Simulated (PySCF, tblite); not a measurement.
# C₈H₁₄Ge: geometry, infrared bands and NMR shifts

What infrared bands and NMR shifts should C₈H₁₄Ge (`C1=C(C2CCC2)[CH2][GeH2][CH2]1`) show?

Programs: tblite 0.8.0 and PySCF 2.14.0, with density-fitted response routines of our own. Each step states its level of theory. These are calculated values for one molecule in the gas phase, unless marked as measured. Atoms are numbered from 0 throughout.

## Step 1: The molecule as given

23 atoms, charge 0, multiplicity 1; geometry from: force field or distance geometry start.

Bonds of the start (Å): C0–C1 1.28, C1–C2 1.53, C2–C3 1.50, C3–C4 1.54, C4–C5 1.51, C1–C6 1.48, C6–Ge7 1.97, Ge7–C8 1.95, C8–C0 1.47, C5–C2 1.53, C0–H9 1.14, C2–H10 1.08, C3–H11 1.11, C3–H12 1.08, C4–H13 1.08, C4–H14 1.14, C5–H15 1.10, C5–H16 1.12, C6–H17 1.10, C6–H18 1.10, Ge7–H19 1.53, Ge7–H20 1.53, C8–H21 1.11, C8–H22 1.09.

## Step 2: Optimising the geometry with GFN2-xTB

What the job is given:

```
{"job": {"kind": "relax", "xc": "GFN2-xTB", "basis": "xTB"}, "charge": 0, "multiplicity": 1}
C      0.828100     0.280200    -1.151400
C      0.416200    -0.213700    -0.048100
C     -1.011100    -0.735700     0.140700
C     -2.020900    -0.115400    -0.786900
C     -2.935700     0.199800     0.415900
C     -1.690700     0.055600     1.256400
C      1.350200    -0.310100     1.099300
Ge     3.053800    -0.263600     0.107100
C      2.204100     0.768800    -1.308400
H      0.115600     0.360700    -2.033600
H     -1.058200    -1.817500     0.203400
H     -2.562100    -0.820100    -1.452600
H     -1.682500     0.827000    -1.184400
H     -3.715700    -0.538600     0.544400
H     -3.244900     1.294500     0.435700
H     -1.835400    -0.482200     2.209700
H     -1.141600     1.022900     1.369300
H      1.280200     0.539400     1.797400
H      1.203100    -1.288200     1.590100
H      3.506400    -1.653600    -0.327600
H      4.110300     0.572700     0.839400
H      2.284700     1.862800    -1.128500
H      2.541100     0.481300    -2.304200
```

Run with:

```sh
$ OMP_NUM_THREADS=1 python probes_run.py task.json out
```

The driver reads the jobs from task.json and runs them one after another.

The log of the run:

```text
step      E/eV     max force
  0    -710.54839    4.234
  1    -710.84563    3.405
  2    -711.01250    0.776
  3    -711.11681    1.078
  4    -711.21823    1.097
  5    -711.27018    0.581
  6    -711.29782    0.409
  7    -711.31765    0.398
  8    -711.33097    0.313
  9    -711.34316    0.213
 10    -711.35463    0.232
 11    -711.36594    0.277
 12    -711.37608    0.250
 13    -711.38438    0.164
 14    -711.38994    0.179
 15    -711.39315    0.171
 16    -711.39536    0.095
 17    -711.39754    0.111
 18    -711.39996    0.116
 19    -711.40237    0.131
 20    -711.40444    0.123
 21    -711.40621    0.085
 22    -711.40788    0.108
 23    -711.40948    0.132
 24    -711.41087    0.096
 25    -711.41196    0.058
 26    -711.41283    0.068
 27    -711.41357    0.081
 28    -711.41430    0.067
 29    -711.41509    0.059
 30    -711.41595    0.083
 31    -711.41677    0.092
 32    -711.41746    0.064
 33    -711.41810    0.057
 34    -711.41888    0.063
 35    -711.41992    0.117
 36    -711.42105    0.124
 37    -711.42192    0.074
 38    -711.42249    0.052
 39    -711.42290    0.042
 40    -711.42322    0.057
 41    -711.42349    0.048
 42    -711.42374    0.035
 43    -711.42403    0.040
 44    -711.42434    0.047
 45    -711.42462    0.041
 46    -711.42483    0.029
 47    -711.42499    0.035
 48    -711.42516    0.037
 49    -711.42537    0.035
 50    -711.42564    0.039
 51    -711.42596    0.053
 52    -711.42638    0.068
 53    -711.42694    0.070
 54    -711.42758    0.059
 55    -711.42818    0.079
 56    -711.42871    0.074
 57    -711.42922    0.061
 58    -711.42975    0.059
 59    -711.43030    0.065
 60    -711.43076    0.056
 61    -711.43116    0.047
 62    -711.43153    0.047
 63    -711.43188    0.045
 64    -711.43220    0.036
 65    -711.43250    0.039
 66    -711.43281    0.042
 67    -711.43318    0.050
 68    -711.43360    0.053
 69    -711.43399    0.041
 70    -711.43426    0.033
 71    -711.43442    0.031
 72    -711.43453    0.034
 73    -711.43469    0.031
 74    -711.43484    0.024
 75    -711.43497    0.026
 76    -711.43506    0.016
 77    -711.43512    0.017
 78    -711.43518    0.017
 79    -711.43524    0.015
 80    -711.43529    0.014
 81    -711.43535    0.017
 82    -711.43542    0.018
 83    -711.43550    0.023
 84    -711.43559    0.021
 85    -711.43569    0.022
 86    -711.43580    0.026
 87    -711.43595    0.026
 88    -711.43613    0.029
 89    -711.43633    0.033
 90    -711.43651    0.032
 91    -711.43669    0.028
 92    -711.43688    0.043
 93    -711.43710    0.046
 94    -711.43734    0.038
 95    -711.43760    0.040
 96    -711.43788    0.037
 97    -711.43814    0.054
 98    -711.43842    0.043
 99    -711.43865    0.031
100    -711.43884    0.027
101    -711.43903    0.041
102    -711.43934    0.051
103    -711.43962    0.045
104    -711.43983    0.031
105    -711.43996    0.027
106    -711.44007    0.036
107    -711.44017    0.028
108    -711.44029    0.026
109    -711.44039    0.020
110    -711.44046    0.021
111    -711.44053    0.023
112    -711.44064    0.022
113    -711.44074    0.025
114    -711.44084    0.018
115    -711.44091    0.022
116    -711.44098    0.027
117    -711.44103    0.028
118    -711.44110    0.016
119    -711.44119    0.016
120    -711.44123    0.025
121    -711.44129    0.013
122    -711.44133    0.013
123    -711.44136    0.011
124    -711.44138    0.009
```

Step by step: (not every step is listed)

```csv
step,energy from step 0 (eV),largest force (eV/Å)
0,0.0000,4.2338
1,-0.2972,3.4050
2,-0.4641,0.7756
3,-0.5684,1.0777
4,-0.6698,1.0970
5,-0.7218,0.5808
6,-0.7494,0.4090
7,-0.7693,0.3980
8,-0.7826,0.3132
19,-0.8540,0.1309
30,-0.8676,0.0830
41,-0.8751,0.0480
52,-0.8780,0.0679
63,-0.8835,0.0452
74,-0.8864,0.0242
85,-0.8873,0.0222
96,-0.8895,0.0366
107,-0.8918,0.0284
118,-0.8927,0.0158
119,-0.8928,0.0157
120,-0.8928,0.0252
121,-0.8929,0.0135
122,-0.8929,0.0133
123,-0.8930,0.0114
124,-0.8930,0.0093
```

Close pairs (by a distance rule), those that changed most:

```csv
bond,before (Å),after (Å),change (Å)
C0–H9,1.137,1.081,-0.056
C4–H14,1.138,1.088,-0.050
C0–C1,1.277,1.326,+0.049
C1–C2,1.531,1.496,-0.036
C2–C3,1.505,1.540,+0.035
C0–C8,1.469,1.501,+0.033
Ge7–C8,1.947,1.980,+0.032
C5–H16,1.118,1.089,-0.029
```

The end geometry stands in the next job.

## Step 3: Vibrational analysis with GFN2-xTB

What the job is given:

```
{"job": {"kind": "ir", "xc": "GFN2-xTB", "basis": "xTB"}, "charge": 0, "multiplicity": 1}
C      0.849016     0.263424    -1.284368
C      0.385885    -0.272852    -0.163547
C     -1.050430    -0.585983     0.111173
C     -2.163752     0.042518    -0.747365
C     -2.958941     0.324264     0.534961
C     -1.686089     0.075240     1.354411
C      1.351124    -0.639204     0.936882
Ge     3.097150     0.008432     0.269770
C      2.313652     0.535459    -1.470150
H      0.194316     0.512599    -2.107584
H     -1.171240    -1.673236     0.163041
H     -2.632948    -0.606828    -1.483515
H     -1.841050     0.960539    -1.232914
H     -3.725895    -0.424831     0.722549
H     -3.402427     1.314098     0.621797
H     -1.786390    -0.545443     2.242884
H     -1.183083     1.003714     1.620047
H      1.044203    -0.185510     1.879582
H      1.335869    -1.720076     1.090322
H      4.170263    -1.044539     0.192569
H      3.677776     1.150668     1.059648
H      2.474844     1.584968    -1.722401
H      2.703396    -0.050437    -2.304776
```

The log of the run:

```text
mode    cm-1     km/mol
  1      27.9      0.86
  2      50.1      0.02
  3     111.4      0.57
  4     148.3      0.52
  5     183.0      1.32
  6     258.6      5.01
  7     325.5      2.39
  8     388.5     19.67
  9     411.1     11.46
 10     455.7      9.92
 11     515.1      1.92
 12     552.5     16.60
 13     602.6     41.53
 14     619.0     96.12
 15     654.6      2.09
 16     722.6     89.28
 17     740.1     66.76
 18     786.8      1.90
 19     817.2     11.54
 20     823.0      3.38
 21     833.6     11.07
 22     845.9    234.57
 23     883.0      5.01
 24     975.2      3.67
 25     988.8      0.20
 26    1030.1      8.44
 27    1032.4      2.79
 28    1061.1      2.17
 29    1081.4      9.33
 30    1085.7      2.53
 31    1089.4      0.71
 32    1118.9      4.08
 33    1153.6      1.21
 34    1182.5      6.14
 35    1186.7      8.70
 36    1201.0      0.57
 37    1224.5     10.57
 38    1230.5      2.70
 39    1246.8      2.56
 40    1250.3      1.29
 41    1260.9      0.24
 42    1275.6      4.69
 43    1335.7      0.96
 44    1443.6      2.06
 45    1450.0      4.57
 46    1474.1      0.19
 47    1476.1      0.17
 48    1495.9      0.19
 49    1724.5      9.70
 50    1935.5    313.03
 51    2002.7    542.56
 52    2916.9     31.74
 53    2937.3     46.99
 54    2942.7     37.82
 55    2962.6     33.76
 56    2973.8     30.87
 57    2991.8      8.60
 58    3001.3     38.94
 59    3006.5     17.72
 60    3011.9     81.90
 61    3017.0     73.48
 62    3023.5     69.20
 63    3064.0     62.84
```

The strongest bands and the atoms that carry them (share of the mass-weighted mode):

```csv
cm⁻¹,km/mol,atoms
619,96.1,"H19 21 %, H20 17 %"
723,89.3,C8 13 %
846,234.6,"H20 48 %, H19 46 %"
1936,313.0,"H19 51 %, H20 48 %"
2003,542.6,"H20 51 %, H19 48 %"
3012,81.9,"H14 40 %, H16 27 %, H11 20 %"
3017,73.5,"H13 56 %, H11 21 %, H14 10 %"
3024,69.2,H12 76 %
```

## Step 4: Nuclear shieldings: PBE0/pcSseg-1

Same as in step 3 but for these lines:

```diff
@@ -1,2 +1,2 @@
-{"job": {"kind": "ir", "xc": "GFN2-xTB", "basis": "xTB"}, "charge": 0, "multiplicity": 1}
+{"job": {"kind": "nmr", "xc": "PBE0", "basis": "pcSseg-1"}, "charge": 0, "multiplicity": 1}
 C      0.849016     0.263424    -1.284368
```

Level: GIAO PBE0/pcSseg-1 NMR shielding, non-relativistic, gas phase.

The log of the run:

```text
coarse grid: 83464 points
cycle   1  E = -2389.2373117503  dE =  5.164e-01  |g| = 9.472e-01  |ddm| = 4.491e+00
cycle   2  E = -2389.1940363218  dE =  4.328e-02  |g| = 1.002e+00  |ddm| = 1.258e+00
cycle   3  E = -2389.3331906981  dE = -1.392e-01  |g| = 9.602e-02  |ddm| = 8.246e-01
cycle   4  E = -2389.3351185007  dE = -1.928e-03  |g| = 3.089e-02  |ddm| = 1.364e-01
cycle   5  E = -2389.3353318466  dE = -2.133e-04  |g| = 8.602e-03  |ddm| = 4.111e-02
cycle   6  E = -2389.3353467933  dE = -1.495e-05  |g| = 3.415e-03  |ddm| = 1.115e-02
cycle   7  E = -2389.3353495630  dE = -2.770e-06  |g| = 7.909e-04  |ddm| = 3.683e-03
final grid: 177912 points
cycle   8  E = -2389.3352502744  dE =  1.512e-07  |g| = 1.287e-03  |ddm| = 3.911e-03
cycle   9  E = -2389.3352492940  dE =  9.804e-07  |g| = 2.333e-03  |ddm| = 3.509e-03
cycle  10  E = -2389.3352506968  dE = -1.403e-06  |g| = 1.382e-04  |ddm| = 2.272e-03
cycle  11  E = -2389.3352507012  dE = -4.441e-09  |g| = 2.179e-05  |ddm| = 1.644e-04
cycle  12  E = -2389.3352507013  dE = -9.231e-11  |g| = 4.289e-06  |ddm| = 2.950e-05
converged SCF energy = -2389.3352507013

GIAO shielding tensors (ppm)
atom      isotropic    diamagn.    paramagn.     s11        s22        s33       span
  0 C       57.881     254.098    -196.217    -35.891     68.544    140.990    176.880
  1 C       31.006     259.982    -228.976    -76.225     42.560    126.684    202.908
  2 C      145.617     245.654    -100.037    130.799    143.370    162.680     31.881
  3 C      159.974     249.443     -89.469    147.258    154.122    178.542     31.284
  4 C      169.325     254.311     -84.986    158.643    169.544    179.788     21.146
  5 C      157.011     249.803     -92.792    144.097    148.822    178.115     34.018
  6 C      169.005     248.175     -79.169    148.002    164.637    194.377     46.375
  7 Ge    1456.055    2753.582   -1297.527   1327.124   1455.977   1585.063    257.939
  8 C      167.621     252.975     -85.353    149.031    159.187    194.646     45.615
  9 H       26.014      34.879      -8.866     22.191     25.725     30.124      7.933
 10 H       28.761      32.491      -3.730     25.345     29.129     31.809      6.465
 11 H       29.563      31.064      -1.501     25.539     27.168     35.981     10.442
 12 H       29.533      32.766      -3.233     25.591     29.979     33.029      7.438
 13 H       29.728      30.295      -0.567     26.485     27.133     35.566      9.081
 14 H       29.990      29.812       0.178     26.044     26.705     37.221     11.177
 15 H       29.511      31.290      -1.779     25.155     28.170     35.207     10.053
 16 H       30.045      32.383      -2.338     26.367     30.665     33.103      6.737
 17 H       29.931      31.042      -1.111     23.836     30.198     35.760     11.924
 18 H       30.244      30.326      -0.083     24.047     29.264     37.420     13.373
 19 H       27.413      28.423      -1.010     20.953     21.522     39.765     18.812
 20 H       27.497      28.431      -0.934     21.184     21.713     39.594     18.410
 21 H       29.710      29.671       0.039     24.455     27.239     37.435     12.980
 22 H       29.744      29.256       0.488     24.343     27.129     37.760     13.417
```

Wall time 2.3 min (1 thread of Arm Neoverse N1, shared host); peak memory 1.2 GiB.

The references, computed at this level on geometries of the same kind, shield at (ppm): 1H TMS 31.72, 13C TMS 186.9, 73Ge GeMe4 1331. Their shielding less the atom's gives the shift. The references are single molecules in the gas phase. Atoms listed in one row are averaged.

```csv
atoms,environment,σ (ppm),δ (ppm)
C1,fully substituted alkene carbon,31.0,155.9
C0,alkene CH,57.9,129.0
C2,allylic sp3 CH,145.6,41.3
"C3, C5",sp3 CH2 in a ring,158.5,28.4
C8,allylic sp3 CH2 bonded to Ge,167.6,19.3
C6,allylic sp3 CH2 bonded to Ge,169.0,17.9
C4,sp3 CH2 in a ring,169.3,17.6
H9,hydrogen on an alkene CH,26.01,5.70
"H19, H20","hydrogen on a germanium bonded to 2 C, in a 5-membered ring",27.46,4.26
H10,hydrogen on an allylic sp3 CH,28.76,2.96
"H11, H15",hydrogen on an sp3 CH2 in a ring,29.54,2.18
"H21, H22",hydrogen on an allylic sp3 CH2 bonded to Ge,29.73,1.99
H13,hydrogen on an sp3 CH2 in a ring,29.73,1.99
"H12, H16",hydrogen on an sp3 CH2 in a ring,29.79,1.93
H14,hydrogen on an sp3 CH2 in a ring,29.99,1.73
"H17, H18",hydrogen on an allylic sp3 CH2 bonded to Ge,30.09,1.63
Ge7,"germanium bonded to 2 C, 2 H, in a 5-membered ring",1456,-125
```

Charges from the same density, by scheme (e):

```csv
atoms,Mulliken,IAO,Hirshfeld,ESP fit
C0,-0.08,-0.18,-0.07,-0.08
C1,-0.24,0.00,0.00,-0.24
C2,-0.25,-0.11,-0.02,0.18
"C3, C5",-0.15,-0.27,-0.07,-0.16
C4,-0.22,-0.26,-0.07,-0.14
C6,-0.40,-0.51,-0.16,-0.05
Ge7,0.48,0.62,0.34,0.23
C8,-0.42,-0.51,-0.16,-0.14
```

Mayer bond orders: C0–C1 1.87, C1–C2 1.00, C2–C3 1.02, C3–C4 1.04, C4–C5 1.05, C1–C6 1.01, C6–Ge7 0.93, Ge7–C8 0.95, C8–C0 1.01, C5–C2 0.99.

Ring of atoms C0, C1, C6, Ge7, C8: NICS(0) -3.1, NICS(1) -3.3, NICS(1)zz -1.2 ppm (means of both faces).

Ring of atoms C2, C3, C4, C5: NICS(0) -0.8, NICS(1) -0.7, NICS(1)zz 4.7 ppm (means of both faces).

Orbitals, density, ELF and potential are computed afterwards from the orbital file.

Frontier orbitals at PBE0/pcSseg-1, with the share of their density that lies nearest to each atom:

```csv
orbital,energy (eV),lies on
HOMO,-6.73,"C0, C1 about 32 % each"
LUMO,0.73,"C0, C1 about 27 % each; H9, H10 about 8 % each"
```

ELF in a plane through or near 9 of the atoms.

Ten even steps from ' ' (0.00) to '@' (1.00):
```
                                                        
                                                        
                                                        
                        ..        ==**::                
                    ..==%%##    ##@@@@@@--              
        ..........::--##@@@@    %%@@@@@@--              
      ::++**++::--##**++@@##    **@@@@##                
      --%%%%==::::##%%::++==  ::**==**--..==++::        
      --####::****--%%++%%**::++@@**++****@@@@%%        
      ..====::==--::::====..%%****++--==##@@@@%%..      
        ..::--==++==  --==::%%****++++**++@@%%**        
            --####**##==**##::::##--::%%++::..          
            --##::--@@::--++    **::..++--              
            ++%%##++##++@@@@..  %%%%**==..              
            ++%%##--..++@@@@**  ****--..                
            ..==--..  --@@@@++  ::::..                  
                        **##                            
                                                        
                                                        
                                                        
```
The map spans 13.4 Å across and 9.5 Å up, centred on the molecule. Atoms in the plane (x, y in Å): C0 (-1.0, -1.2), C1 (-0.4, 0.0), C3 (2.0, -1.0), C6 (-1.2, 1.2), Ge7 (-3.0, 0.7), C8 (-2.5, -1.2), H9 (-0.5, -2.1), H13 (3.8, 0.3), H15 (2.1, 2.0).

On the surface of density 0.002 e/bohr³ the electrostatic potential runs from -0.60 V near C0 to 0.63 V near H19.

## Step 5: Results

| quantity | value |
| --- | --- |
| strongest single infrared mode (GFN2-xTB) | 2003 cm⁻¹, 543 km/mol |
| zero-point energy (GFN2-xTB) | 119.5 kcal/mol |
| 13C shifts against TMS (PBE0/pcSseg-1, means over atoms taken as alike) | 155.9, 129.0, 41.3, 28.4, 19.3, 17.9, 17.6 ppm |
| 1H shifts against TMS (PBE0/pcSseg-1, means over atoms taken as alike) | 5.70, 4.26, 2.96, 2.18, 1.99, 1.99, 1.93, 1.73, 1.63 ppm |
| 73Ge shifts against GeMe4 (PBE0/pcSseg-1) | -125 ppm |
| surface potential, least and greatest | -0.60 V and 0.63 V |

**Reading.** Over 124 steps the energy fell by 0.893 eV; of the close pairs, C0–H9 changed most, 1.137 to 1.081 Å. No mode is imaginary among the 63: a minimum at this level. The strongest single mode, at 2003 cm⁻¹, moves mainly H20 and H19. GFN2-xTB is a fitted tight-binding method: band positions and strengths are rough. Its intensities can rank the bands wrongly. H9 (hydrogen on an alkene CH) lies farthest downfield among hydrogen, at 5.70 ppm; olefinic region. At PBE0/pcSseg-1: The widest tensor belongs to Ge7: span 258 ppm, with a paramagnetic part of -1298 ppm. Spin-orbit coupling is left out, which matters for shieldings and couplings at and beside the heavy atoms.
